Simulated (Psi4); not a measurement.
**AsH3 (SMILES [H][As]([H])[H]): wB97M-V/6-31G(d) (spherical functions, sweep point 3)**

Aim: the vertical ionisation energy of AsH3 at wB97M-V/6-31G* (spherical functions, sweep point 3), from 2 runs. The job is set up through a Python script.

The calculation is run with Psi4 1.11.

4 further runs of the same task are left out: 4 set aside as unsound or not needed.

## (1) The system as given

The species is AsH3 (4 atoms), meant as a singlet with charge 0. SMILES: `[H][As]([H])[H]`. Geometry: a GFN2-xTB relaxation, a rough one for these elements and not checked as a minimum.

Bond lengths: As1–H2 1.496 Å, As1–H3 1.496 Å, As1–H4 1.496 Å. Angles: H2–As1–H3 89.4°, H2–As1–H4 89.3°, H3–As1–H4 89.1°.

## (2) The energy at wB97M-V/6-31G(d) (spherical functions, sweep point 3)

calc.py reads:

```python
import psi4

psi4.set_memory('1600 MB')
psi4.set_num_threads(1)
psi4.core.set_output_file('ash3.out', False)

mol = psi4.geometry("""
0 1
As    -0.00825810     0.01046908     1.23960365
H      2.29888963    -0.05612487    -0.39296855
H     -1.10129459     2.00515060    -0.43905897
H     -1.18933693    -1.95951371    -0.40757613
units bohr
symmetry c1
""")

psi4.set_options({
    'basis': '6-31G*',
    'puream': True,
    'scf_type': 'pk',
    'dft_radial_points': 35,
    'dft_spherical_points': 110,
})

e = psi4.energy("wb97m-v")
print(f'wb97m-v energy: {e:.10f} Eh')
for k, v in sorted(psi4.core.scalar_variables().items()):
    print(f'{k:45s} {v:18.10f}')
```

The run is started by

```bash
$ python calc.py
```

ash3.out:

```text
=> Loading Basis Set <=

    Name: 6-31G*
    Role: ORBITAL
    Keyword: BASIS

         ---------------------------------------------------------
                                   SCF
                              RKS Reference
                        1 Threads,   1525 MiB Core
         ---------------------------------------------------------

  ==> Geometry <==

    Molecular point group: c1
    Full point group: C1

    Geometry (in Bohr), charge = 0, multiplicity = 1:

       Center              X                  Y                   Z               Mass
    ------------   -----------------  -----------------  -----------------  -----------------
         AS          -0.000427107062     0.000541702658     0.064112000610    74.921594570000
         H            2.306720622938    -0.066052247342    -1.568460199390     1.007825032230
         H           -1.093463597062     1.995223222658    -1.614550619390     1.007825032230
         H           -1.181505937062    -1.969441087342    -1.583067779390     1.007825032230

  Running in c1 symmetry.

  Rotational constants: A =      3.79597  B =      3.78518  C =      3.78198 [cm^-1]
  Rotational constants: A = 113800.44096  B = 113476.70672  C = 113380.87964 [MHz]
  Nuclear repulsion =   35.776758224529289

  Charge       = 0
  Multiplicity = 1
  Electrons    = 36
  Nalpha       = 18
  Nbeta        = 18

  ==> Algorithm <==

  SCF Algorithm Type is PK.
  DIIS enabled.
  MOM disabled.
  Fractional occupation disabled.
  Guess Type is SAD.
  Energy threshold   = 1.00e-06
  Density threshold  = 1.00e-06
  Integral threshold = 1.00e-12

  ==> Primary Basis <==

  Basis Set: 6-31G*
    Blend: 6-31G*
    Number of shells: 18
    Number of basis functions: 38
    Number of Cartesian functions: 41
    Spherical Harmonics?: true
    Max angular momentum: 2

  ==> DFT Potential <==

   => LibXC <=

    Version 7.1.2

   => Composite Functional: WB97M-V <=

    wB97M-V Hyb-GGA Exchange-Correlation Functional

    Deriv               =              1
    GGA                 =           TRUE
    Meta                =           TRUE

    Exchange Hybrid     =           TRUE
    MP2 Hybrid          =          FALSE

   => Exchange-Correlation Functionals <=

    1.0000   wB97M-V exchange-correlation functional

   => Exact (HF) Exchange <=

    0.8500            HF,LR [omega = 0.3000]
    0.1500               HF

   => LibXC Density Thresholds  <==

    XC_HYB_MGGA_XC_WB97M_V:  1.00E-13

   => VV10 Non-Local Parameters <=

    VV10 B              =     6.0000E+00
    VV10 C              =     1.0000E-02

   => Molecular Quadrature <=

    Radial Scheme          =       TREUTLER
    Pruning Scheme         =           NONE
    Nuclear Scheme         =       TREUTLER

    Blocking Scheme        =         OCTREE
    BS radius alpha        =              1
    Pruning alpha          =              1
    Radial Points          =             35
    Spherical Points       =            110
    Total Points           =          15086
    Total Blocks           =            155
    Max Points             =            256
    Max Functions          =             38
    Weights Tolerance      =       1.00E-15

  ==> Integral Setup <==

  Using in-core PK algorithm.
   Calculation information:
      Number of atoms:                   4
      Number of AO shells:              18
      Number of primitives:             55
      Number of atomic orbitals:        41
      Number of basis functions:        38

      Integral cutoff                 1.00e-12
      Number of threads:                 1

  Performing in-core PK
  Using 824733 doubles for integral storage.
  We computed 14706 shell quartets total.
  Whereas there are 14706 unique shell quartets.

  Computing range-separated integrals for PK
  We computed 14706 wK shell quartets total.
  Whereas there are 14706 wK unique shell quartets.

  ==> DiskJK: Disk-Based J/K Matrices <==

    J tasked:                  Yes
    K tasked:                  Yes
    wK tasked:                 Yes
    Omega:               3.000E-01
    Memory [MiB]:             1108
    Schwarz Cutoff:          1E-12

  Cached 100.0% of DFT collocation blocks in 0.035 [GiB].

  Minimum eigenvalue in the overlap matrix is 1.6182856559E-02.
  Reciprocal condition number of the overlap matrix is 4.3284847938E-03.
    Using symmetric orthogonalization.

  ==> Pre-Iterations <==

  SCF Guess: Superposition of Atomic Densities via on-the-fly atomic UHF (no occupation information).

   -------------------------
    Irrep   Nso     Nmo
   -------------------------
     A         38      38
   -------------------------
    Total      38      38
   -------------------------

  ==> Iterations <==

                        Total Energy        Delta E     RMS |[F,P]|

   @RKS iter SAD: -2233.95148619281008   -2.23395e+03   0.00000e+00
   @RKS iter   1: -2236.17763238969292   -2.22615e+00   6.42087e-02 ADIIS/DIIS
   @RKS iter   2: -2236.33862415984731   -1.60992e-01   6.73775e-02 ADIIS/DIIS
   @RKS iter   3: -2237.25165258830202   -9.13028e-01   3.92180e-03 ADIIS/DIIS
   @RKS iter   4: -2237.25459512160933   -2.94253e-03   4.10908e-04 ADIIS/DIIS
   @RKS iter   5: -2237.25477394085419   -1.78819e-04   4.71406e-05 DIIS
   @RKS iter   6: -2237.25477734586502   -3.40501e-06   1.04398e-05 DIIS
   @RKS iter   7: -2237.25477744593354   -1.00069e-07   9.31663e-07 DIIS
  Energy and wave function converged.

  ==> Post-Iterations <==

   Electrons on quadrature grid:
      Ntotal   =   35.9999731432 ; deviation = -2.686e-05

    Orbital Energies [Eh]
    ---------------------

    Doubly Occupied:

       1A   -426.465220     2A    -54.142378     3A    -48.312696
       4A    -48.312695     5A    -48.311503     6A     -7.191029
       7A     -5.209142     8A     -5.209134     9A     -5.204391
      10A     -1.748521    11A     -1.748507    12A     -1.744940
      13A     -1.744933    14A     -1.742479    15A     -0.758779
      16A     -0.456416    17A     -0.455869    18A     -0.370077

    Virtual:

      19A      0.107386    20A      0.107692    21A      0.190087
      22A      0.285294    23A      0.305426    24A      0.305576
      25A      0.392654    26A      0.578205    27A      0.578382
      28A      0.584485    29A      0.695432    30A      0.695573
      31A      1.099135    32A      1.178894    33A      1.180094
      34A      3.901174    35A      3.901254    36A      3.906504
      37A      4.066031    38A      4.066429

    Final Occupation by Irrep:
              A
    DOCC [    18 ]
    NA   [    18 ]
    NB   [    18 ]

  @RKS Final Energy: -2237.25477744593354

   => Energetics <=

    Nuclear Repulsion Energy =             35.7767582245292886
    One-Electron Energy =               -3186.6613726426876383
    Two-Electron Energy =                 980.3372783986063723
    DFT Exchange-Correlation Energy =     -66.8580325970642804
    Empirical Dispersion Energy =           0.0000000000000000
    VV10 Nonlocal Energy =                  0.1505911706830075
    Total Energy =                      -2237.2547774459330867

Computation Completed

Properties will be evaluated at   0.000000,   0.000000,   0.000000 [a0]

Properties computed using the SCF density matrix

 Multipole Moments:

 ------------------------------------------------------------------------------------
     Multipole            Electronic (a.u.)      Nuclear  (a.u.)        Total (a.u.)
 ------------------------------------------------------------------------------------

 L = 1.  Multiply by 2.5417464519 to convert [e a0] to [Debye]
 Dipole X            :         -0.0155352            0.0176566            0.0021214
 Dipole Y            :          0.0202248           -0.0223939           -0.0021691
 Dipole Z            :          2.4175430           -2.6503826           -0.2328396
 Magnitude           :                                                    0.2328593

 ------------------------------------------------------------------------------------

	total time  =         22 seconds =       0.37 minutes
```

The script printed:

```text
wb97m-v energy: -2237.2547774459 Eh
CURRENT ENERGY                                  -2237.2547774459
CURRENT REFERENCE ENERGY                        -2237.2547774459
DD SOLVATION ENERGY                                 0.0000000000
DFT FUNCTIONAL TOTAL ENERGY                     -2237.2547774459
DFT TOTAL ENERGY                                -2237.2547774459
DFT VV10 ENERGY                                     0.1505911707
DFT XC ENERGY                                     -66.8580325971
GRID ELECTRONS ALPHA                               17.9999865716
GRID ELECTRONS BETA                                17.9999865716
GRID ELECTRONS TOTAL                               35.9999731432
NUCLEAR REPULSION ENERGY                           35.7767582245
ONE-ELECTRON ENERGY                             -3186.6613726427
PCM POLARIZATION ENERGY                             0.0000000000
PE ENERGY                                           0.0000000000
SCF ITERATION ENERGY                            -2237.2547774459
SCF ITERATIONS                                      7.0000000000
SCF TOTAL ENERGY                                -2237.2547774459
TWO-ELECTRON ENERGY                               980.3372783986
XC GRID RADIAL POINTS                              35.0000000000
XC GRID SPHERICAL POINTS                          110.0000000000
XC GRID TOTAL POINTS                            15086.0000000000
```

Wall time 24 s (1 thread of Intel Xeon Platinum 8375C at 2.90GHz (Ice Lake), shared host); peak memory 0.25 GiB.

[end of part 1 of 2]
